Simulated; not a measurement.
# CH6BrNSi (SMILES C[SiH](N)Br): RPA@BLYP/pc-2

What is the energy change on altering one bond length of CH6BrNSi at RPA@BLYP/pc-2? 

Program for the calculation: unnamed code.

### 1 The molecule

CH6BrNSi has 10 atoms, charge 0, and is taken as a singlet. As SMILES, `C[SiH](N)Br`. The shape is that of a PBE0-D4/def2-TZVP optimisation. This is one conformer, not always the lowest.

Bond lengths: C1–Si2 1.854 Å, Si2–N3 1.706 Å, Si2–Br4 2.254 Å, C1–H5 1.093 Å, C1–H6 1.093 Å, C1–H7 1.091 Å, Si2–H8 1.480 Å, N3–H9 1.008 Å, N3–H10 1.008 Å. Some angles: C1–Si2–N3 110.1°, C1–Si2–Br4 106.8°, N3–Si2–Br4 113.8°, C1–Si2–H8 114.1°, N3–Si2–H8 107.5°, Br4–Si2–H8 104.6°, Si2–C1–H5 110.6°, Si2–C1–H6 110.2°, Si2–C1–H7 110.5°, Si2–N3–H9 119.7°.

### 2 The energy at RPA@BLYP/pc-2

Contents of input.yaml:

```yaml
crystal:
  periodic: [false, false, false]
  atoms:
    - {symbol: C, position_ang: [-0.925600, 0.999400, -0.347100]}
    - {symbol: Si, position_ang: [-0.120000, -0.618300, 0.065500]}
    - {symbol: "N", position_ang: [1.384300, -0.347800, 0.823300]}
    - {symbol: Br, position_ang: [0.027900, -1.781000, -1.860100]}
    - {symbol: H, position_ang: [-0.295200, 1.581700, -1.023600]}
    - {symbol: H, position_ang: [-1.092300, 1.581400, 0.562500]}
    - {symbol: H, position_ang: [-1.884000, 0.834300, -0.842500]}
    - {symbol: H, position_ang: [-0.922000, -1.480500, 0.962300]}
    - {symbol: H, position_ang: [2.038900, 0.301900, 0.415800]}
    - {symbol: H, position_ang: [1.871200, -1.122100, 1.247000]}
basis:
  gaussian: {orbitals: pc-2.json}
hamiltonian: {xc: {name: BLYP}}
correlation: {method: rpa, electrons: outside_noble_gas}
output: {orbitals: {seedname: orbitals}}
```

The basis set pc-2 is read from a file made from the Basis Set Exchange's data (not shown).

The run is started by

```console
$ dft run input.yaml --threads 1 --pin off --max-ram 2610MiB --events-out events.jsonl --progress --plain --runs-dir runs
```

What it wrote:

```text
Warning: RAYON_NUM_THREADS=1 ignored (pool sized by the plan → 1); use --threads N
Functional definition: BLYP
  name "BLYP"
  parameter beta = 0.0042
  parameter a = 0.04918
  parameter b = 0.132
  parameter c = 0.2533
  parameter d = 0.349
  exchange = b88_x(beta = beta)
  correlation = lyp_c(a = a, b = b, c = c, d = d)
1345 factors; integrals over basis functions are off by at most 9.3e-4 eV
mean field evaluation 1: about -80534.4250 eV, gradient 9.8e1 eV
mean field evaluation 2: about -80534.4168 eV, gradient 9.8e1 eV
mean field evaluation 4: about -80551.2091 eV, gradient 3.4e1 eV
mean field evaluation 8: about -80554.1708 eV, gradient 3.5e-1 eV
mean field evaluation 16: about -80554.1668 eV, gradient 3.9e-4 eV
mean field evaluation 32: about -80553.4522 eV, gradient 1.3e1 eV
mean field -80554.16675278 eV, -2960.3110265892 hartree, gradient 3.8e-6 eV, S^2 0.000000; 2 other end points of the search recorded, 0 dependent functions left out
21 core orbitals not correlated: weight in the atoms' cores, before any rotation towards them, 1.000 or more for the frozen orbitals, at most 0.000 for the correlated occupied ones
reference -80471.73647357 eV, -2957.2817697016 hartree; 13, 13 occupied and 187, 187 virtual orbitals, 1345 factors
Total energy: -80502.48370233 eV, -2958.4117095175 hartree
```

Wall time 44 s (1 thread of Intel Xeon at 2.50GHz (Skylake/Cascade Lake), shared host); peak memory 0.52 GiB.

### 3 The distorted shape at the same level

Contents of input.yaml:

```yaml
crystal:
  periodic: [false, false, false]
  atoms:
    - {symbol: C, position_ang: [-1.177779, 0.766463, -0.076480]}
    - {symbol: Si, position_ang: [-0.372179, -0.851237, 0.336120]}
    - {symbol: "N", position_ang: [1.132121, -0.580737, 1.093920]}
    - {symbol: Br, position_ang: [-0.224279, -2.013937, -1.589480]}
    - {symbol: H, position_ang: [-0.295200, 1.581700, -1.023600]}
    - {symbol: H, position_ang: [-1.344479, 1.348463, 0.833120]}
    - {symbol: H, position_ang: [-2.136179, 0.601363, -0.571880]}
    - {symbol: H, position_ang: [-1.174179, -1.713437, 1.232920]}
    - {symbol: H, position_ang: [1.786721, 0.068963, 0.686420]}
    - {symbol: H, position_ang: [1.619021, -1.355037, 1.517620]}
basis:
  gaussian: {orbitals: pc-2.json}
hamiltonian: {xc: {name: BLYP}}
correlation: {method: rpa, electrons: outside_noble_gas}
output: {orbitals: {seedname: orbitals}}
```

The basis set pc-2 is read from a file made from the Basis Set Exchange's data (not shown).

The run is started by

```console
$ dft run input.yaml --threads 1 --pin off --max-ram 2610MiB --events-out events.jsonl --progress --plain --runs-dir runs
```

What it wrote, shortened:

```text
Warning: RAYON_NUM_THREADS=1 ignored (pool sized by the plan → 1); use --threads N
[... 2 set-up lines as earlier in the session ...]
[...]
1342 factors; integrals over basis functions are off by at most 1.0e-3 eV
[...]
mean field -80552.77138228 eV, -2960.2597476693 hartree, gradient 2.3e-6 eV, S^2 0.000000; 0 other end points of the search recorded, 0 dependent functions left out
21 core orbitals not correlated: weight in the atoms' cores, before any rotation towards them, 1.000 or more for the frozen orbitals, at most 0.000 for the correlated occupied ones
reference -80469.95385250 eV, -2957.2162595857 hartree; 13, 13 occupied and 187, 187 virtual orbitals, 1342 factors
Total energy: -80500.99166324 eV, -2958.3568780921 hartree
```

It took 53 s on 1 thread of Intel Xeon at 2.50GHz (Skylake/Cascade Lake), shared host; peak memory 0.51 GiB.

### 4 What came out

At RPA@BLYP/pc-2, 21 core orbitals frozen:

```
                                                         quantity           value
                                        first shape: total energy  -2958.41171 Eh
               first shape: HOMO energy (BLYP Kohn–Sham orbitals)        -6.25 eV
               first shape: LUMO energy (BLYP Kohn–Sham orbitals)        -0.38 eV
             first shape: HOMO–LUMO gap (BLYP Kohn–Sham orbitals)         5.87 eV
                    first shape: RPA correlation energy (valence)     -1129.9 mEh
                                    distorted shape: total energy  -2958.35688 Eh
           distorted shape: HOMO energy (BLYP Kohn–Sham orbitals)        -6.26 eV
           distorted shape: LUMO energy (BLYP Kohn–Sham orbitals)        -1.34 eV
         distorted shape: HOMO–LUMO gap (BLYP Kohn–Sham orbitals)         4.92 eV
                distorted shape: RPA correlation energy (valence)     -1140.6 mEh
energy change with the C1–H5 bond stretched from 1.093 to 1.530 Å        1.492 eV
```

**Reading.** With the C1–H5 bond stretched from 1.093 to 1.530 Å the energy rises by 1.49 eV (34 kcal/mol). The first shape isn't relaxed at this level, so the change isn't measured from a minimum. 
